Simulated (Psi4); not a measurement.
# CuF (fluorocopper): PBE0/def2-SVP (Cholesky decomposition, cholesky tolerance 0.001, sweep point 6)

What is the vertical ionisation energy of CuF (fluorocopper) at PBE0/def2-SVP (Cholesky decomposition, cholesky tolerance 0.001, sweep point 6)? 

The calculation is run with Psi4 1.11.

2 further runs of the same task are left out: 2 set aside as unsound or not needed. Runs told in other sessions of the task aren't counted.

## Step 1: The molecule

CuF has 2 atoms, charge 0, and is taken as a singlet. SMILES: `[F][Cu]`. Geometry: relaxed at PBE0-D4/def2-TZVP.

Bond lengths: F1–Cu2 1.765 Å.

## Step 2: The energy at PBE0/def2-SVP (Cholesky decomposition, cholesky tolerance 0.001, sweep point 6)

input.dat

```
memory 1.6 GB

molecule molecule1 {
  0 1
  F      0.751010    -0.268940     0.377080
  Cu    -0.751010     0.268940    -0.377080
  units angstrom
  symmetry c1
}

set {
  puream true
  scf_type cd
  dft_radial_points 99
  dft_spherical_points 590
  cholesky_tolerance 0.001
}

energy("pbe0/def2-SVP")
print_variables()
```

Started as:

```bash
$ psi4 -i input.dat -o output.dat -n 1
```

output.dat:

```text
[...]
  Running in c1 symmetry.
[...]
  Nuclear repulsion =   78.265944935116750
[...]
  Multiplicity = 1
[...]
  Nalpha       = 19
  Nbeta        = 19
[...]
    Number of basis functions: 45
[...]
   @RKS iter   1: -1737.75821294438560   -1.05859e+00   4.50265e-02 ADIIS/DIIS
[...]
   @RKS iter  13: -1739.68964736258181   -1.76719e-08   1.37858e-07 DIIS
[...]
    Orbital Energies [Eh]
    ---------------------
    Doubly Occupied:
       1A   -323.335536     2A    -38.937838     3A    -34.117752
       4A    -34.117620     5A    -34.117620     6A    -24.632582
       7A     -4.340143     8A     -2.824735     9A     -2.817774
      10A     -2.817773    11A     -1.022900    12A     -0.361453
      13A     -0.329460    14A     -0.329459    15A     -0.285695
      16A     -0.284959    17A     -0.257501    18A     -0.257499
      19A     -0.246180
[...]
  @RKS Final Energy: -1739.68964736258181
   => Energetics <=
    Nuclear Repulsion Energy =             78.2659449351167495
    One-Electron Energy =               -2584.0053090829137545
    Two-Electron Energy =                 824.5141115757043053
    DFT Exchange-Correlation Energy =     -58.4643947904891021
    Empirical Dispersion Energy =           0.0000000000000000
    VV10 Nonlocal Energy =                  0.0000000000000000
    Total Energy =                      -1739.6896473625818089
[...]
 Multipole Moments:
 ------------------------------------------------------------------------------------
     Multipole            Electronic (a.u.)      Nuclear  (a.u.)        Total (a.u.)
 ------------------------------------------------------------------------------------
 L = 1.  Multiply by 2.5417464519 to convert [e a0] to [Debye]
 Dipole X            :         -0.0000000           -0.0000000           -0.0000000
 Dipole Y            :         -0.0000000            0.0000000           -0.0000000
 Dipole Z            :         -2.6856503            0.6273555           -2.0582948
 Magnitude           :                                                    2.0582948
[...]
```

It took 2.9 s on 1 thread of Intel Xeon 6975P-C (Granite Rapids), shared host; peak memory 0.34 GiB.

## Step 3: The doublet cation

cuf.dat

```
memory 1600 mb

molecule m {
  1 2
  F      0.751010    -0.268940     0.377080
  Cu    -0.751010     0.268940    -0.377080
  symmetry c1
}

set basis def2-SVP
set reference uks
set puream true
set scf_type cd
set dft_radial_points 99
set dft_spherical_points 590
set cholesky_tolerance 0.001
set maxiter 100

energy_value = energy('pbe0')
```

Started as:

```bash
$ psi4 cuf.dat cuf.out -n 1
```

cuf.out:

```text
[...]
  Running in c1 symmetry.
[...]
  Nuclear repulsion =   78.265944935116750
[...]
  Multiplicity = 2
[...]
  Nalpha       = 19
  Nbeta        = 18
[...]
    Number of basis functions: 45
[...]
   @UKS iter   1: -1737.23069793878017   -5.31075e-01   4.67319e-02 DIIS/ADIIS
[...]
   @UKS iter  13: -1739.31990346882390   -2.35127e-09   7.79052e-07 DIIS
[...]
   @S^2 Observed:                7.552199945E-01
[...]
    Orbital Energies [Eh]
    ---------------------
    Alpha Occupied:
       1A   -323.754481     2A    -39.362445     3A    -34.548997
       4A    -34.546250     5A    -34.528454     6A    -25.062387
       7A     -4.769488     8A     -3.262316     9A     -3.261546
      10A     -3.223424    11A     -1.444740    12A     -0.773327
      13A     -0.770046    14A     -0.727521    15A     -0.706399
      16A     -0.696408    17A     -0.696131    18A     -0.658739
      19A     -0.649720
    Alpha Virtual:
      20A     -0.366297    21A     -0.177042    22A     -0.168838
      23A     -0.096736    24A     -0.047719    25A      0.670247
[...]
  @UKS Final Energy: -1739.31990346882390
   => Energetics <=
    Nuclear Repulsion Energy =             78.2659449351167495
    One-Electron Energy =               -2568.6232218529867168
    Two-Electron Energy =                 809.1888799246463577
    DFT Exchange-Correlation Energy =     -58.1515064756002715
    Empirical Dispersion Energy =           0.0000000000000000
    VV10 Nonlocal Energy =                  0.0000000000000000
    Total Energy =                      -1739.3199034688238953
  UHF NO Occupations:
  HONO-2 :   17  A 1.9996813
  HONO-1 :   18  A 1.9979542
[...]
 Multipole Moments:
 ------------------------------------------------------------------------------------
     Multipole            Electronic (a.u.)      Nuclear  (a.u.)        Total (a.u.)
 ------------------------------------------------------------------------------------
 L = 1.  Multiply by 2.5417464519 to convert [e a0] to [Debye]
 Dipole X            :         -0.0000000           -0.0000000           -0.0000000
 Dipole Y            :         -0.0000000            0.0000000           -0.0000000
 Dipole Z            :         -2.2196238            0.6273555           -1.5922683
 Magnitude           :                                                    1.5922683
[...]
```

Run time: 3.6 s. Hardware: 1 thread of Intel Xeon 6975P-C (Granite Rapids), shared host; peak memory 0.35 GiB.

## Step 4: Results

At PBE0/def2-SVP (Cholesky decomposition, cholesky tolerance 0.001, sweep point 6):

| quantity | value |
| --- | --- |
| singlet CuF: total energy | -1739.68965 Eh |
| singlet CuF: dipole moment | 5.23 D |
| singlet CuF: HOMO energy | -6.70 eV |
| singlet CuF: LUMO energy | -2.46 eV |
| singlet CuF: HOMO–LUMO gap | 4.24 eV |
| doublet cation: total energy | -1739.31990 Eh |
| doublet cation: HOMO energy (highest over α and β) | -17.28 eV |
| doublet cation: LUMO energy (lowest over α and β) | -13.40 eV |
| doublet cation: ⟨S²⟩ | 0.755 |
| vertical ionisation energy (to the doublet cation) | 10.061 eV |

In words: The vertical ionisation energy comes to 10.06 eV (971 kJ/mol). The negative HOMO energy of the first species, 6.70 eV, lies 3.36 eV below that difference.
